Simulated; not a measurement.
# CH2NSn (SMILES N#[C][SnH2]): U-wB97X/def2-SVPD (core potential)

What is the energy change on altering one bond length of CH2NSn at U-wB97X/def2-SVPD (core potential)? 

The results are computed with an electronic-structure code.

60 further runs of the same task are left out: 60 set aside as unsound or not needed. Runs told in other sessions of the task aren't counted.

## 1. Starting point

CH2NSn: 5 atoms, total charge 0, spin state doublet. As SMILES, `N#[C][SnH2]`. Geometry: relaxed at PBE0-D4/def2-TZVP.

Bond lengths: N1–C2 1.154 Å, C2–Sn3 2.115 Å, Sn3–H4 1.710 Å, Sn3–H5 1.710 Å. Angles: N1–C2–Sn3 175.8°, C2–Sn3–H4 105.7°, C2–Sn3–H5 105.7°, H4–Sn3–H5 113.6°.

## 2. The energy at U-wB97X/def2-SVPD (core potential)

File molecule.yaml:

```yaml
crystal:
  periodic: [false, false, false]
  atoms:
    - {symbol: "N", position_ang: [0.833800, -1.535700, 1.665600]}
    - {symbol: C, position_ang: [0.506000, -0.851500, 0.796000]}
    - {symbol: Sn, position_ang: [0.009600, 0.331100, -0.886300]}
    - {symbol: H, position_ang: [-1.648500, 0.038200, -1.184000]}
    - {symbol: H, position_ang: [0.349000, 1.944400, -0.432600]}
basis:
  gaussian: {orbitals: def2-SVPD}
magnetization: {spin_polarized: true, initial_magnetization: 1}
hamiltonian: {xc: {name: wB97X}}
accuracy: high
output: {orbitals: {seedname: orbitals}}
```

On the command line:

```sh
$ dft run molecule.yaml --threads 1 --pin off --max-ram 3480MiB --events-out events.jsonl --progress --plain --runs-dir runs
```

Output:

```text
Warning: RAYON_NUM_THREADS=1 ignored (pool sized by the plan → 1); use --threads N
Functional definition: wB97X
  name "wB97X"
  parameter omega = 0.3/bohr
  parameter cx = 0.157706
  parameter cx1 = 0.726479
  parameter cx2 = 1.04760
  parameter cx3 = -5.70635
  parameter cx4 = 13.2794
  parameter css1 = -4.33879
  parameter css2 = 18.2308
  parameter css3 = -31.7430
  parameter css4 = 17.2901
  parameter cos1 = 2.37031
  parameter cos2 = -11.3995
  parameter cos3 = 6.58405
  parameter cos4 = -3.78132
  exchange = spin_sum(e_x_unif_sr(omega)*poly(b97_u_x, 1 - cx, cx1, cx2, cx3, cx4)) + cx*exact_x_sr(omega)
      + exact_x_lr(omega)
  correlation = spin_sum(e_c_pw_same_spin*poly(b97_u_same, 1, css1, css2, css3, css4))
      + integral(e_c_pw_opposite_spin*poly(b97_u_opposite, 1, cos1, cos2, cos3, cos4))
1938 factors; integrals over basis functions are off by at most 2.8e-9 eV
459 factors; integrals over basis functions are off by at most 1.5e-9 eV
mean field evaluation 1: about -8383.3264 eV, gradient 2.7e1 eV
mean field evaluation 2: about -8381.8906 eV, gradient 3.5e1 eV
mean field evaluation 4: about -8387.1779 eV, gradient 1.6e0 eV
mean field evaluation 8: about -8387.2634 eV, gradient 1.1e-1 eV
mean field evaluation 16: about -8387.2637 eV, gradient 1.5e-3 eV
mean field evaluation 32: about -8387.2637 eV, gradient 5.6e-8 eV
mean field -8387.26371266 eV, -308.2262563486 hartree, gradient 2.8e-8 eV, S^2 0.752687; 0 other end points of the search recorded, 0 dependent functions left out
reference -8387.26370963 eV, -308.2262562375 hartree; 19, 18 occupied and 69, 70 virtual orbitals, 1938 factors
Total energy: -8387.26370963 eV, -308.2262562375 hartree
```

It took 44 s on 1 thread of Arm Neoverse V2, shared host; peak memory 0.78 GiB.

## 3. The distorted shape, same level

File job.yaml:

```yaml
crystal:
  periodic: [false, false, false]
  atoms:
    - {symbol: N, position_ang: [1.331276, -1.447822, 1.754918]}
    - {symbol: C, position_ang: [1.003476, -0.763622, 0.885318]}
    - {symbol: Sn, position_ang: [0.507076, 0.418978, -0.796982]}
    - {symbol: H, position_ang: [-1.648500, 0.038200, -1.184000]}
    - {symbol: H, position_ang: [0.846476, 2.032278, -0.343282]}
basis:
  gaussian: {orbitals: def2-SVPD}
hamiltonian: {xc: {name: wB97X}}
magnetization: {spin_polarized: true, initial_magnetization: 1}
output: {orbitals: {seedname: orbitals}}
accuracy: high
```

On the command line:

```sh
$ dft run job.yaml --threads 1 --pin off --max-ram 3480MiB --events-out events.jsonl --progress --plain --runs-dir runs
```

Output, shortened:

```text
Warning: RAYON_NUM_THREADS=1 ignored (pool sized by the plan → 1); use --threads N
[... 2 set-up lines as earlier in the session ...]
[...]
      + exact_x_lr(omega)
[...]
      + integral(e_c_pw_opposite_spin*poly(b97_u_opposite, 1, cos1, cos2, cos3, cos4))
1944 factors; integrals over basis functions are off by at most 3.2e-9 eV
466 factors; integrals over basis functions are off by at most 1.9e-9 eV
[...]
mean field -8386.32511797 eV, -308.1917636301 hartree, gradient 6.2e-8 eV, S^2 0.766691; 0 other end points of the search recorded, 0 dependent functions left out
reference -8386.32511489 eV, -308.1917635167 hartree; 19, 18 occupied and 69, 70 virtual orbitals, 1944 factors
Total energy: -8386.32511489 eV, -308.1917635167 hartree
```

Run time: 48 s. Hardware: 1 thread of Arm Neoverse V2, shared host; peak memory 0.78 GiB.

## 4. Summary of results

Level: U-wB97X/def2-SVPD (core potential).

| quantity | value |
| --- | --- |
| first shape: total energy | -308.22626 Eh |
| first shape: HOMO energy (highest over α and β) | -9.04 eV |
| first shape: LUMO energy (lowest over α and β) | -2.61 eV |
| first shape: ⟨S²⟩ | 0.753 |
| distorted shape: total energy | -308.19176 Eh |
| distorted shape: HOMO energy (highest over α and β) | -9.20 eV |
| distorted shape: LUMO energy (lowest over α and β) | -2.85 eV |
| distorted shape: ⟨S²⟩ | 0.767 |
| energy change with the Sn3–H4 bond stretched from 1.710 to 2.223 Å | 0.939 eV |

With the Sn3–H4 bond stretched from 1.710 to 2.223 Å the energy rises by 0.94 eV (90.6 kJ/mol). The first shape isn't relaxed at this level, so the change isn't measured from a minimum.
